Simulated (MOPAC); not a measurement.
**CH5ClNOTa (SMILES [CH3][Ta]([NH2])(=[O])[Cl]) at PM6-D3H4**

Aim: the vertical ionisation energy of CH5ClNOTa at PM6-D3H4, from 2 runs. 

The calculation is run with MOPAC 23.2.5.

2 further runs of the same task are left out: 2 that didn't finish.

### 1 The structure to begin with

CH5ClNOTa: 10 atoms, total charge 0, spin state singlet. As SMILES, `[CH3][Ta]([NH2])(=[O])[Cl]`. The shape was relaxed beforehand at PM6-D3H4. This is one conformer, not always the lowest.

Bond lengths: C1–Ta2 2.117 Å, Ta2–N3 1.934 Å, Ta2–O4 1.658 Å, Ta2–Cl5 2.409 Å, C1–H6 1.102 Å, C1–H7 1.111 Å, C1–H8 1.103 Å, N3–H9 1.020 Å, N3–H10 1.026 Å. Some angles: C1–Ta2–N3 100.6°, C1–Ta2–O4 99.1°, C1–Ta2–Cl5 113.3°, N3–Ta2–O4 102.0°, N3–Ta2–Cl5 126.3°, O4–Ta2–Cl5 111.7°, Ta2–C1–H6 104.9°, Ta2–C1–H7 100.4°, Ta2–C1–H8 105.4°, Ta2–N3–H9 127.8°.

### 2 Vibrational wavenumbers at PM6-D3H4

job.mop reads:

```
PM6-D3H4 THERMO(298,398,100) FORCE AUX(PRECISION=9) THREADS=1
CH5ClNOTa

C     -0.925888 +1     0.948191 +1    -0.712750 +1
Ta     0.197360 +1    -0.049592 +1     0.778016 +1
N      0.909847 +1    -1.528878 +1    -0.243498 +1
O     -1.046644 +1    -0.767752 +1     1.605397 +1
Cl     1.454438 +1     1.449048 +1     2.184879 +1
H     -0.184100 +1     1.260938 +1    -1.465823 +1
H     -1.354008 +1     1.782694 +1    -0.117322 +1
H     -1.665049 +1     0.209917 +1    -1.066534 +1
H      0.546417 +1    -2.480507 +1    -0.301886 +1
H      1.831290 +1    -1.446260 +1    -0.688212 +1
```

The run is started by

```console
$ mopac job.mop
```

job.out:

```text
MOPAC v23.2.5
PM6-D3H4 CALCULATION RESULTS
[...]
           Empirical Formula: C H5 N O Ta Cl  =    10 atoms
      MOLECULAR POINT GROUP   :   C1
[...]
 DIPOLE           X         Y         Z       TOTAL
 POINT-CHG.    -1.935     4.538    -1.630     5.196
 HYBRID         0.217     0.517     0.419     0.700
 SUM           -1.718     5.055    -1.211     5.474
          GRADIENT NORM =   0.00924
[...]
          ZERO POINT ENERGY      35.888 KCAL/MOL
[...]
 FREQUENCY            58.94         C  1 -- H  7         +30.5% (874.8%)     34.6%
[...]
 FREQUENCY            77.21         C  1 -- H  6         +30.8% (650.2%)      7.4%
[...]
 FREQUENCY          2698.34         C  1 -- H  8         +51.6% ( 74.3%)     98.8%
[...]
 FREQUENCY          2761.61         N  3 -- H 10         +55.1% ( 76.7%)     98.5%
[...]
 FREQUENCY          2815.97         C  1 -- H  8         +37.0% ( 57.5%)     99.2%
[...]
 FREQUENCY          2879.47         N  3 -- H  9         +56.0% ( 72.4%)     99.4%
[...]
   TEMP. (K)   PARTITION FUNCTION   H.O.F.    ENTHALPY  HEAT CAPACITY ENTROPY
                                   KCAL/MOL   CAL/MOLE    CAL/K/MOL  CAL/K/MOL
 298.00  VIB.     0.3556D+03                  3740.8347    22.3217    24.2255
         ROT.     0.2840D+06                   888.2803     2.9808    27.9336
         INT.     0.1010D+09                  4629.1150    25.3025    52.1591
         TRA.     0.4134D+28                  1480.4672     4.9680    42.6034
         TOT.                     -111.576    6109.5822    30.2705    94.7625
 298.00  VIB.     0.3556D+03                  3740.8347    22.3217    24.2255
         ROT.     0.2840D+06                   888.2803     2.9808    27.9336
[...]
           FORCE CONSTANT IN CARTESIAN COORDINATES (Millidynes/A)
    ATOM   CHEMICAL       X               Y               Z
   NUMBER   SYMBOL  FORCE CONSTANT  FORCE CONSTANT  FORCE CONSTANT
      1       C        3.583217        5.655588        5.831579
      2      Ta        3.264069        5.689405       10.319698
      3       N        0.887018        6.085683        5.656595
      4       O        0.775741        1.044072        8.462803
      5      Cl        0.200625        0.592288        0.511044
      6       H        0.658389        1.323091        3.199364
      7       H        0.544107        3.962125        0.612666
      8       H        0.636101        1.465740        3.038834
      9       H        0.308153        1.914917        3.146513
     10       H        0.206898        1.560518        3.562187
[...]
 * JOB ENDED NORMALLY *
[...]
```

It took 0.47 s on 1 thread of Arm Neoverse N1, shared host.

### 3 The doublet cation: a single-point energy at PM6-D3H4

calc.mop reads:

```
pm6-d3h4 disp 1scf charge=1 aux(precision=6) t=10m threads=1
CH5ClNOTa energy

C     -0.925888 +1     0.948191 +1    -0.712750 +1
Ta     0.197360 +1    -0.049592 +1     0.778016 +1
N      0.909847 +1    -1.528878 +1    -0.243498 +1
O     -1.046644 +1    -0.767752 +1     1.605397 +1
Cl     1.454438 +1     1.449048 +1     2.184879 +1
H     -0.184100 +1     1.260938 +1    -1.465823 +1
H     -1.354008 +1     1.782694 +1    -0.117322 +1
H     -1.665049 +1     0.209917 +1    -1.066534 +1
H      0.546417 +1    -2.480507 +1    -0.301886 +1
H      1.831290 +1    -1.446260 +1    -0.688212 +1
```

The run is started by

```console
$ mopac calc.mop
```

calc.out:

```text
MOPAC v23.2.5
PM6-D3H4 CALCULATION RESULTS
[...]
           Empirical Formula: C H5 N O Ta Cl  =    10 atoms
      MOLECULAR POINT GROUP   :   C1
[...]
     SCF FIELD WAS ACHIEVED
[...]
                              SUM =         66.41026 KCAL/MOL = FINAL HEAT OF FORMATION
          TOTAL ENERGY            =      -1041.94874 EV
          ELECTRONIC ENERGY       =      -3131.88181 EV
          CORE-CORE REPULSION     =       2089.93307 EV
          COSMO AREA              =        138.68 SQUARE ANGSTROMS
          COSMO VOLUME            =        131.46 CUBIC ANGSTROMS
          IONIZATION POTENTIAL    =         13.297539 EV
          ALPHA SOMO LUMO (EV)    =        -13.679 -4.183
          BETA  SOMO LUMO (EV)    =        -13.298 -7.223
          NO. OF ALPHA ELECTRONS  =         16
          NO. OF BETA  ELECTRONS  =         15
          MOLECULAR WEIGHT        =        263.4575         POINT GROUP:  C1
[...]
                             CARTESIAN COORDINATES
   1    C       -0.925888000     0.948191000    -0.712750000
   2   Ta        0.197360000    -0.049592000     0.778016000
   3    N        0.909847000    -1.528878000    -0.243498000
   4    O       -1.046644000    -0.767752000     1.605397000
   5   Cl        1.454438000     1.449048000     2.184879000
   6    H       -0.184100000     1.260938000    -1.465823000
   7    H       -1.354008000     1.782694000    -0.117322000
   8    H       -1.665049000     0.209917000    -1.066534000
   9    H        0.546417000    -2.480507000    -0.301886000
  10    H        1.831290000    -1.446260000    -0.688212000
           Empirical Formula: C H5 N O Ta Cl  =    10 atoms
[...]
              NET ATOMIC CHARGES AND DIPOLE CONTRIBUTIONS
  ATOM NO.   TYPE          CHARGE      No. of ELECS.   s-Pop       p-Pop       d-Pop
    1          C          -0.259038        4.2590     1.13858     3.12046
    2         Ta           1.046311        3.9537     0.81831     0.00960     3.12578
    3          N          -0.408601        5.4086     1.50941     3.89919
    4          O          -0.116435        6.1164     1.77401     4.34242
    5         Cl          -0.304865        7.3049     1.99009     5.31265     0.00212
    6          H           0.187028        0.8130     0.81297
    7          H           0.197074        0.8029     0.80293
    8          H           0.198699        0.8013     0.80130
    9          H           0.232116        0.7679     0.76788
   10          H           0.227713        0.7723     0.77229
 DIPOLE           X         Y         Z       TOTAL
 POINT-CHG.    -2.911    -1.802    -6.520     7.363
 HYBRID         0.640    -0.223    -0.162     0.697
 SUM           -2.271    -2.025    -6.681     7.341
[...]
                    (S**2)  =    0.775224
[...]
 * JOB ENDED NORMALLY *
[...]
```

Wall time 0.18 s (1 thread of Arm Neoverse N1, shared host).

### 4 Outcome

At PM6-D3H4:

```
                                          quantity            value
                run 2, PM6-D3H4: heat of formation  -111.6 kcal/mol
       run 2, PM6-D3H4: lowest harmonic wavenumber          59 cm⁻¹
      run 2, PM6-D3H4: highest harmonic wavenumber        2879 cm⁻¹
                run 2, PM6-D3H4: zero-point energy     150.2 kJ/mol
                      doublet cation: total energy     -38.29091 Eh
        doublet cation: HOMO energy (over α and β)        -13.30 eV
        doublet cation: LUMO energy (over α and β)         -7.22 eV
                 doublet cation: dispersion energy     -4.80 kJ/mol
                 doublet cation: heat of formation    66.4 kcal/mol
                              doublet cation: ⟨S²⟩            0.775
vertical ionisation energy (to the doublet cation)         7.718 eV
```

What this shows: Removing an electron at fixed nuclei costs 7.72 eV (178 kcal/mol). All 24 modes (run 2, PM6-D3H4) are real, so the shape is a minimum at this level.
